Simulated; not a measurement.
# S: what a guessed cell relaxes into, part 2 of 3

The task: take a trial cell of S to zero force and stress.

DFT PBE, scalar-relativistic, plane waves, PAW. The steps go on from the part before.

**3. Coarse relaxation**

File input.yaml:

```yaml
crystal:
  lattice:
    - [5.08977414, -2.9385825, 0.0]
    - [0.0, 5.877165, 0.0]
    - [0.0, 0.0, 14.0]
  atoms:
    - { symbol: S, position: [0.0, 0.66666667, 0.5] }
    - { symbol: S, position: [0.66666667, 0.0, 0.5] }
    - { symbol: S, position: [0.0, 0.33333333, 0.5] }
    - { symbol: S, position: [0.66666667, 0.66666667, 0.5] }
    - { symbol: S, position: [0.33333333, 0.0, 0.5] }
  periodic: [true, true, false]
basis:
  ecutwfc: 420
kpoints:
  mp_grid: { grid: [3, 3, 1] }
hamiltonian:
  xc: pbe
scf:
  occupations: { method: gaussian, width: 0.1 }
  lower_state_search: "off"
output:
  forces: true
  stress: true
  eigenvalues: true
relax:
  adjacent_minimum: "off"
  f_tol: 0.04
  max_steps: 70
  cell: { stress_2d_tol: 0.16 }
```

Command:

```bash
$ dft run input.yaml --threads 1 --pin off --max-ram 2048MiB --backend cpu --events-out ev --progress --plain --runs-dir out
```

Log:

```text
Warning: crystal.periodic: the lattice vector that does not repeat stood 0.000° off the slab's normal, 14.000 Å along it as the deck builds it. The run solves the slab on a vector along the normal, 23.800 Å long, with every atom where it was (on the deck's vector they left 14.00 Å outside them, and the widest stretch free of ions among them is 0.00 Å). A fractional position that the run reports is one of the run's cell, which starts as this one, and not of the deck's: it goes into a deck with that cell's vectors. The slab on that cell runs as it stands in a deck that lists each atom with its symbol and moment, types crystal.periodic and leaves out crystal.checkpoint, crystal.saddle_side, crystal.structure_sha256, crystal.space_group, crystal.setting, crystal.reduce_to_primitive, crystal.supercell, crystal.defects and each atom's wyckoff. Where those keys changed the vectors of the plane, lay the indices of each lattice_plane and lattice_line anew on these rows. Along the normal they count this vector already. An outside_sphere can name other atoms there (type this run's as sites). In the order of the run's atom list the slab is: crystal.lattice: [[5.08977414, -2.9385825, 0.0], [0.0, 5.877165, 0.0], [-0.0, 0.0, 23.8]]; position: [0.0, 0.66666667, 0.2941176470588235]; position: [0.66666667, 0.0, 0.2941176470588235]; position: [0.0, 0.33333333, 0.2941176470588235]; position: [0.66666667, 0.66666667, 0.2941176470588235]; position: [0.33333333, 0.0, 0.2941176470588235];
Warning: the atoms were moved onto the symmetric positions of the space group found under crystal.symmetry.tolerance 1.0e-5 (fractional; no operation is sought that the atoms, as they stand in a round, miss by more than twice it, and no atom is moved by as much as it), and the run uses the moved positions. Before a round's move an operation carried an atom to 4.07e-8 Å from where it should land, the largest such distance. Atom 0 (counting from 0) moved farthest, by 1.96e-8 Å; the longest move in fractions of the cell, of whichever atom, is 4.7e-4 of the tolerance, in 1 round. To run the atoms as typed, lower crystal.symmetry.tolerance until the operations that they miss are no longer found, or set crystal.symmetry.detect: false (a key that needs symmetry detection or time reversal refuses this as the deck is read). The cell that the run holds for the slab and the positions used, fractions of it, in the order of the run's atom list, to be typed as slab_cell_height_set says: crystal.lattice: [[5.089774166116386, -2.938582484921698, 0.0], [0.0, 5.877164969843396, 0.0], [0.0, 0.0, 23.8]]; position: [-2.590520391481349e-17, 0.6666666666666666, 0.2941176470588235]; position: [0.6666666666666666, -2.590520391481349e-17, 0.2941176470588235]; position: [-1.665334541073638e-17, 0.3333333333333333, 0.2941176470588235]; position: [0.6666666666666666, 0.6666666666666666, 0.2941176470588235]; position: [0.3333333333333333, -1.665334541073638e-17, 0.2941176470588235]; The lattice was moved too: crystal.lattice misses the space group found at crystal.symmetry.tolerance 1.0e-5 in a digit that the deck types, which is why this is a warning: making the lattice exact moves one of its numbers by a whole unit of that number's last typed decimal, or more. The operation that it misses by the most changes a squared length by the fraction 1.78e-8. The run uses the lattice that is a stretch of the typed one, with no rotation, onto the one that keeps every operation to a double's rounding (on a very oblique basis the stretch itself rounds by more); the deck's lattice vector that moved farthest moved by 3.02e-8 Å. To run the lattice as typed, set crystal.symmetry.tolerance under 1.77e-8, the least fraction by which an operation that the lattice misses changes a squared length (the same key also sets how far an atom may lie from its image, so lowering it can lose operations that the atoms keep only within it), or set crystal.symmetry.detect: false, as for the atoms. crystal.lattice made exact, in Å and degrees: [[5.089774166116386, -2.938582484921698, 0.0], [0.0, 5.877164969843396, 0.0], [0.0, 0.0, 23.8]]. It is of the cell that the run set for the slab: pasted over the deck's crystal.lattice together with the atoms' positions on it (this notice's atoms.positions_frac where the atoms moved, else slab_cell_height_set's deck.positions_frac) it runs the same cell (given as lengths and angles, that cell in the form's own orientation, a rigid turn of the misfit's size from the one run here, for which a checkpoint.post_process_only pass over this run's state can be refused: where this run relaxes nothing, give such a pass this deck's own crystal.lattice, as typed; behind a relaxation, as crystal.lattice, the state's own cell, identity.cell in its checkpoint.json), and a matrix so pasted ends this notice, except on a very skew basis of the lattice, where the rounding of the pasted numbers themselves can read as a misfit: the cell is then moved again, and that move is told again. The lattice as run is in this notice's lattice.as_run_ang field (Run.prep()["deck_notices"] in Python, the deck_notice line of an events file, deck_notices of dft run --dry-run=json, or deck_notices in record.json in the deck's checkpoint.write directory).
Warning: RAYON_NUM_THREADS=1 ignored (pool sized by the plan → 1); use --threads N
crystal.periodic: the lattice vector that does not repeat stood 0.000° off the slab's normal, 14.000 Å along it as the deck builds it. The run solves the slab on a vector along the normal, 23.800 Å long, with every atom where it was (on the deck's vector they left 14.00 Å outside them, and the widest stretch free of ions among them is 0.00 Å). A fractional position that the run reports is one of the run's cell, which starts as this one, and not of the deck's: it goes into a deck with that cell's vectors. The slab on that cell runs as it stands in a deck that lists each atom with its symbol and moment, types crystal.periodic and leaves out crystal.checkpoint, crystal.saddle_side, crystal.structure_sha256, crystal.space_group, crystal.setting, crystal.reduce_to_primitive, crystal.supercell, crystal.defects and each atom's wyckoff. Where those keys changed the vectors of the plane, lay the indices of each lattice_plane and lattice_line anew on these rows. Along the normal they count this vector already. An outside_sphere can name other atoms there (type this run's as sites). In the order of the run's atom list the slab is: crystal.lattice: [[5.08977414, -2.9385825, 0.0], [0.0, 5.877165, 0.0], [-0.0, 0.0, 23.8]]; position: [0.0, 0.66666667, 0.2941176470588235]; position: [0.66666667, 0.0, 0.2941176470588235]; position: [0.0, 0.33333333, 0.2941176470588235]; position: [0.66666667, 0.66666667, 0.2941176470588235]; position: [0.33333333, 0.0, 0.2941176470588235];
Engine: dft, x86_64-unknown-linux-gnu
Pseudopotentials: kind: paw
Pseudopotential: S, paw, valence charge 6, recommended cutoff 420 eV (normal), S.paw
Functional definition: PBE
  parameter kappa = 0.804
  parameter beta = 0.06672455060314922
  exchange = pbe_x(kappa = kappa, mu = beta*pi^2/3)
  correlation = pbe_c(beta = beta)
Crystal: 5 atoms, lattice volume = 711.940 Å³
Basis set: ecut = 420 eV, 13891 PW (Γ), exchange–correlation on 80×80×320 points (8 copies of the dense FFT grid, shifted against one another)
Bands: 20, of which v1, the nominal top of the filled ones, is band 15 counted from 1 (14 counted from 0)
Symmetry: 12 space group operations
Space group: P-62m (ITA 189), of the structure as read, at distance tolerance 8.9e-5 Å
k-points: 3 of 9 (time reversal used)
Non-local potential: S, projectors of the file, l = 0: 2, l = 1: 2, l = 2: 2
PAW form: soft (Blöchl's): semilocal exchange-correlation on the pseudo side does not see the compensation charge
PAW one-centre angular grid: S, 110 points (default); XC on 64 Gauss nodes
Initial density: superposition of atomic densities (neutral atoms: chi_scale 0, normalization atom), corrected by the library's trained network
Initial wavefunctions: pseudopotential atomic-orbital guess
Functional: x = pbe(κ = 0.804, μ = 0.2195149727645171), c = pbe(β = 0.06672455060314922)
SCF iter   1: F=—  HF=-4503.970462 eV  |F-HF|=—  |Δ(HF+E_count)|=         —  Δρ=3.83e-3  dr2=8.00e-2  ethr=1.77e-3  ⟨swp⟩=22.7  Hψ=598  notcnv=0
preconditioner: auto → LDOS  [insulator: Δε(μ)=0.680 eV  Ē_g=9.480 eV  σ=0.100 eV  W_gap=0.86  n_scr=54 (ndim 8)  ℏωp=7.3 eV  f_vac=0.818  D(μ)=5.44/eV (n_scr^D=8)  ε∞_Penn≈1.6  β→1.0]
SCF iter   2: F=—  HF=-4503.964610 eV  |F-HF|=—  |Δ(HF+E_count)|=   5.85e-3  Δρ=1.69e-3  dr2=1.89e-2  ethr=2.67e-4  ⟨swp⟩=2.7  Hψ=142  notcnv=0  defer=2
SCF iter   3: F=—  HF=-4503.960887 eV  |F-HF|=—  |Δ(HF+E_count)|=   3.72e-3  Δρ=3.82e-4  dr2=1.12e-3  ethr=6.29e-5  ⟨swp⟩=3.3  Hψ=138  notcnv=0  defer=2
SCF iter   4: F=—  HF=-4503.961012 eV  |F-HF|=—  |Δ(HF+E_count)|=   1.26e-4  Δρ=7.84e-5  dr2=5.48e-5  ethr=3.73e-6  ⟨swp⟩=2.3  Hψ=111  notcnv=0  defer=2
SCF iter   5: F=—  HF=-4503.961181 eV  |F-HF|=—  |Δ(HF+E_count)|=   1.69e-4  Δρ=2.17e-5  dr2=3.67e-6  ethr=1.83e-7  ⟨swp⟩=3.0  Hψ=121  notcnv=0  defer=2
SCF iter   6: F=—  HF=-4503.961188 eV  |F-HF|=—  |Δ(HF+E_count)|=   6.46e-6  Δρ=4.26e-6  dr2=1.68e-7  ethr=1.22e-8  ⟨swp⟩=3.7  Hψ=144  notcnv=0  defer=2
SCF iter   7: F=-4503.961188 eV  HF=-4503.961188 eV  |F-HF|=1.98e-8  |Δ(HF+E_count)|=   2.79e-7  Δρ=1.12e-6  dr2=1.33e-8  ethr=3.33e-10  ⟨swp⟩=18.0  Hψ=408  notcnv=0
SCF 1 converged in 7 iterations: F = -4503.961188 eV  dr2 = 1.33e-8
relax step   1: F+E_penalty+E_count = -4503.96118795 eV  Δ(F+E_penalty+E_count) = +0.000e0 eV  max|allowed force component| = 3.555e0 eV/Å  Δτ_max = 0.0000 Å  P = +13.628 N/m  Ω = 711.940 Å³  fix = [c, alpha, beta]  reactions: c +0.000 N/m  (7 SCF iters, dr2 threshold 1.00e-7 eV, accepted)
[... from here on, the SCF cycles and remarks between the steps are left out ...]
relax step   2: F+E_penalty+E_count = -4506.19568884 eV  Δ(F+E_penalty+E_count) = -2.235e0 eV  max|allowed force component| = 1.237e0 eV/Å  Δτ_max = 0.0829 Å  P = +4.895 N/m  Ω = 783.004 Å³  energy of the carried Pulay correction = -7.726e-4 eV  fix = [c, alpha, beta]  reactions: c +0.000 N/m  (7 SCF iters, dr2 threshold 5.00e-7 eV, accepted)
relax step   3: F+E_penalty+E_count = -4506.67003500 eV  Δ(F+E_penalty+E_count) = -4.743e-1 eV  max|allowed force component| = 3.015e-1 eV/Å  Δτ_max = 0.0365 Å  P = +1.434 N/m  Ω = 831.253 Å³  energy of the carried Pulay correction = -1.257e-3 eV  fix = [c, alpha, beta]  reactions: c +0.000 N/m  (6 SCF iters, dr2 threshold 5.00e-7 eV, accepted)
relax step   4: F+E_penalty+E_count = -4506.72817588 eV  Δ(F+E_penalty+E_count) = -5.814e-2 eV  max|allowed force component| = 1.164e-1 eV/Å  Δτ_max = 0.0031 Å  P = -0.076 N/m  Ω = 865.018 Å³  energy of the carried Pulay correction = -1.578e-3 eV  fix = [c, alpha, beta]  reactions: c -0.000 N/m  (6 SCF iters, dr2 threshold 5.00e-7 eV, accepted)
relax step   5: F+E_penalty+E_count = -4506.73515116 eV  Δ(F+E_penalty+E_count) = -6.975e-3 eV  max|allowed force component| = 9.343e-2 eV/Å  Δτ_max = 0.0215 Å  P = +0.012 N/m  Ω = 870.519 Å³  energy of the carried Pulay correction = -1.629e-3 eV  fix = [c, alpha, beta]  reactions: c +0.000 N/m  (5 SCF iters, dr2 threshold 5.00e-7 eV, accepted)
relax step   6: F+E_penalty+E_count = -4506.79651950 eV  Δ(F+E_penalty+E_count) = -6.137e-2 eV  max|allowed force component| = 7.437e-3 eV/Å  Δτ_max = 0.1923 Å  P = +0.413 N/m  Ω = 931.113 Å³  energy of the carried Pulay correction = -2.170e-3 eV  fix = [c, alpha, beta]  reactions: c +0.000 N/m  (7 SCF iters, dr2 threshold 5.00e-7 eV, accepted)
relax step   7: F+E_penalty+E_count = -4506.87535356 eV  Δ(F+E_penalty+E_count) = -7.883e-2 eV  max|allowed force component| = 6.130e-2 eV/Å  Δτ_max = 0.1950 Å  P = +0.362 N/m  Ω = 1002.620 Å³  energy of the carried Pulay correction = -2.760e-3 eV  fix = [c, alpha, beta]  reactions: c +0.000 N/m  (8 SCF iters, dr2 threshold 4.26e-7 eV, accepted)
relax step   8: F+E_penalty+E_count = -4507.03084458 eV  Δ(F+E_penalty+E_count) = -1.555e-1 eV  max|allowed force component| = 2.167e-1 eV/Å  Δτ_max = 0.1952 Å  P = +0.040 N/m  Ω = 1074.108 Å³  energy of the carried Pulay correction = -3.303e-3 eV  fix = [c, alpha, beta]  reactions: c +0.000 N/m  (7 SCF iters, dr2 threshold 3.28e-7 eV, accepted)
relax step   9: F+E_penalty+E_count = -4507.14785854 eV  Δ(F+E_penalty+E_count) = -1.170e-1 eV  max|allowed force component| = 1.558e-1 eV/Å  Δτ_max = 0.2000 Å  P = -0.377 N/m  Ω = 1133.259 Å³  energy of the carried Pulay correction = -3.722e-3 eV  fix = [c, alpha, beta]  reactions: c -0.000 N/m  (6 SCF iters, dr2 threshold 5.00e-7 eV, accepted)
relax step  10: F+E_penalty+E_count = -4507.18081774 eV  Δ(F+E_penalty+E_count) = -3.296e-2 eV  max|allowed force component| = 8.634e-2 eV/Å  Δτ_max = 0.1427 Å  P = -0.580 N/m  Ω = 1159.924 Å³  energy of the carried Pulay correction = -3.903e-3 eV  fix = [c, alpha, beta]  reactions: c -0.000 N/m  (6 SCF iters, dr2 threshold 5.00e-7 eV, accepted)
relax step  11: F+E_penalty+E_count = -4507.21047874 eV  Δ(F+E_penalty+E_count) = -2.966e-2 eV  max|allowed force component| = 9.401e-3 eV/Å  Δτ_max = 0.1162 Å  P = +0.155 N/m  Ω = 1139.009 Å³  energy of the carried Pulay correction = -3.762e-3 eV  fix = [c, alpha, beta]  reactions: c +0.000 N/m  (6 SCF iters, dr2 threshold 5.00e-7 eV, accepted)
relax step  12: F+E_penalty+E_count = -4507.21212297 eV  Δ(F+E_penalty+E_count) = -1.644e-3 eV  max|allowed force component| = 1.201e-3 eV/Å  Δτ_max = 0.0424 Å  P = -0.076 N/m  Ω = 1147.687 Å³  energy of the carried Pulay correction = -3.820e-3 eV  fix = [c, alpha, beta]  reactions: c -0.000 N/m  (8 SCF iters, accepted)
relax step  13: F+E_penalty+E_count = -4507.35522504 eV  Δ(F+E_penalty+E_count) = -1.431e-1 eV  max|allowed force component| = 1.185e-3 eV/Å  Δτ_max = 0.0000 Å  P = +0.273 N/m  Ω = 1147.687 Å³  fix = [c, alpha, beta]  reactions: c +0.000 N/m  stress off target by 2.73e-1 N/m on what of the cell is left free  SCF on the basis re-selected at this cell (its energy is not comparable with the rows above)  (7 SCF iters)
relax step  14: F+E_penalty+E_count = -4507.35897934 eV  Δ(F+E_penalty+E_count) = -3.754e-3 eV  max|allowed force component| = 1.252e-4 eV/Å  Δτ_max = 0.0032 Å  P = +0.036 N/m  Ω = 1157.109 Å³  energy of the carried Pulay correction = -4.544e-5 eV  fix = [c, alpha, beta]  reactions: c +0.000 N/m  (5 SCF iters, dr2 threshold 1.87e-7 eV, accepted)
relax step  15: F+E_penalty+E_count = -4507.35902839 eV  Δ(F+E_penalty+E_count) = -4.904e-5 eV  max|allowed force component| = 1.070e-4 eV/Å  Δτ_max = 0.0000 Å  P = +0.036 N/m  Ω = 1157.109 Å³  fix = [c, alpha, beta]  reactions: c +0.000 N/m  stress off target by 3.56e-2 N/m on what of the cell is left free  SCF on the basis re-selected at this cell (its energy is not comparable with the rows above)  (4 SCF iters)
basis re-selected at this cell: Δ(F+E_penalty+E_count) = -4.904e-5 eV, ΔP = -0.000 N/m vs the last step (what re-selecting the basis moved, of the pressure what is left beyond the Pulay correction that the steps carried, after the strain that the cell walked since its last selection, with what the two solves' SCF thresholds leave and, on support functions, any second-order correction that the steps lacked; it is no measure of the basis error at this ecutwfc). The dense FFT grid was sized anew with the basis: this SCF ran on 54×54×160 points, the steps before it on 50×50×160, so part of this shift can come from that change (see relax.cell in the input reference). This SCF's stress stands 3.56e-2 N/m from its target on what of the cell is left free (relax.cell.stress_2d_tol is 1.60e-1 N/m) and its largest allowed force component is 1.07e-4 eV/Å (relax.f_tol is 4.00e-2 eV/Å): within both
SCF converged after 4 iterations
Free energy (F): -4507.359028 eV
Harris-Foulkes:  -4507.359028 eV  (|F-HF|=1.71e-7)
Internal energy: -4507.339055 eV  (E = F + TS)
E sigma→0 (E₀):  -4507.349042 eV
Entropy (-TS):   -0.019974 eV (-3.995 meV/atom)
Fermi energy:    -5.710155 eV
--- Per-component energies (eV) ---
  E_band       = -361.297610
  E_kinetic    = 523.388832
  E_local      = -10100.375986  (includes V_loc(G=0)·N_el)
  E_nonlocal   = 146.218419
  E_hartree    = 4761.405441
  E_xc         = -479.267434
  E_vxc        = -428.557454  (∫ρ·V_xc dr)
  E_paw        = -3001.003066  (= ΣΔE_a)
  E_vpaw       = -24.782214  (= ΣTr[D̂ρ^β])
  E_aug_tail   = 0.000008  (compensation charges beyond the density's cutoff)
  E_ewald      = 3642.294731
  E_smearing   = -0.019974  (= −TS)
  E_closure    = -0.000000  (closes the sum)
  Σ components = -4507.359028   (vs F -4507.359028, Δ=0.00e0)
--- Forces (eV/Å), atoms counted from 1 ---
  atom   1  S     -0.00000000     0.00000000     0.00000000
  atom   2  S      0.00000000     0.00000000     0.00000000
  atom   3  S      0.00009262    -0.00005348     0.00000000
  atom   4  S     -0.00009262    -0.00005348     0.00000000
  atom   5  S      0.00000000     0.00010695     0.00000000
  max |Σ_I F_I| component: 3.70e-17 eV/Å
--- 2D stress c σ (N/m, compression-positive) ---
        0.035573       0.000000       0.000000
        0.000000       0.035573       0.000000
        0.000000       0.000000       0.000000
  P = ½ c Tr σ = 0.0356 N/m
--- Band table (eV) ---
  k-point 0: bands = ["-21.7192", "-20.1372", "-18.6334", "-18.6334", "-13.6370", "-12.8498", "-12.8498", "-9.9503", "-8.4256", "-7.6593", "-7.6593", "-7.3076", "-7.3076", "-6.5764", "-6.5764", "-6.4644", "-4.2998", "-3.5150", "-1.2885", "-0.1750"]
  k-point 1: bands = ["-21.5203", "-20.7294", "-18.6361", "-17.6822", "-15.3916", "-12.7953", "-10.9110", "-9.7616", "-9.0122", "-8.5934", "-8.1452", "-7.3113", "-6.9399", "-6.8021", "-6.4796", "-5.3047", "-4.8962", "-2.6506", "-0.9331", "-0.7241"]
  k-point 2: bands = ["-21.1900", "-21.1900", "-18.6388", "-16.6116", "-16.6116", "-12.7417", "-9.5173", "-9.5173", "-9.4490", "-9.4490", "-8.6760", "-7.3157", "-6.9267", "-6.9267", "-5.6625", "-5.6625", "-4.8112", "-1.8888", "-1.3702", "-1.3702"]
--- Relaxed structure (13 steps of the walk, 13 accepted, 2 SCFs on fresh bases) ---
  F+E_penalty+E_count = -4507.35902839 eV   max|allowed force component| = 1.070e-4 eV/Å   (the final SCF, on the basis selected at the relaxed cell)
  cell:  # Å, volume = 1157.1095 Å³
    - [6.488795193269844, -3.7463076515506937, 0.0]
    - [-4.6484146796784265e-33, 7.492615303101387, 0.0]
    - [0.0, 0.0, 23.8]
  atoms:
    - { symbol: S, position: [-2.8495475700385356e-17, 0.6666666666666667, 0.29411764705882354] }
    - { symbol: S, position: [0.6666666666666666, -1.1102230246251565e-16, 0.29411764705882354] }
    - { symbol: S, position: [-0.16670843733433524, 0.33333333333333326, 0.29411764705882354] }
    - { symbol: S, position: [0.8333751040010019, 0.8333751040010018, 0.29411764705882354] }
    - { symbol: S, position: [0.3333333333333333, -0.16670843733433535, 0.29411764705882354] }
```

It took 44 s on 1 thread of Intel Xeon 6975P-C (Granite Rapids), shared host; peak memory 0.83 GiB.

Step by step:

```csv
step,energy from step 1 (eV/cell),largest force component (eV/Å),area (Å²)
1,0.0000,3.5546,29.913
2,-2.2345,1.2369,32.899
3,-2.7088,0.3015,34.927
4,-2.7670,0.1164,36.345
5,-2.7740,0.0934,36.576
6,-2.8353,0.0074,39.122
7,-2.9142,0.0613,42.127
8,-3.0697,0.2167,45.131
9,-3.1867,0.1558,47.616
10,-3.2196,0.0863,48.736
11,-3.2493,0.0094,47.858
12,-3.2509,0.0012,48.222
13,-3.3940,0.0012,48.222
14,-3.3978,0.0001,48.618
15,-3.3978,0.0001,48.618
```

Step 1 is the start. The plane-wave basis is chosen anew at steps 13, 15, where the geometry repeats and the energy can jump. The program itself set the box along c to 23.8 Å, to cut off the images.

```csv
,before,after
a (Å),5.877,7.493
b (Å),5.877,7.493
γ (°),120.0,120.0
area (Å²/atom),5.98,9.72
thickness between outermost nuclei (Å),0.00,0.00
shortest distance (Å),1.959,2.163
layer group,p-62m (No. 79),p6/mmm (No. 80)
```

[end of part 2 of 3]
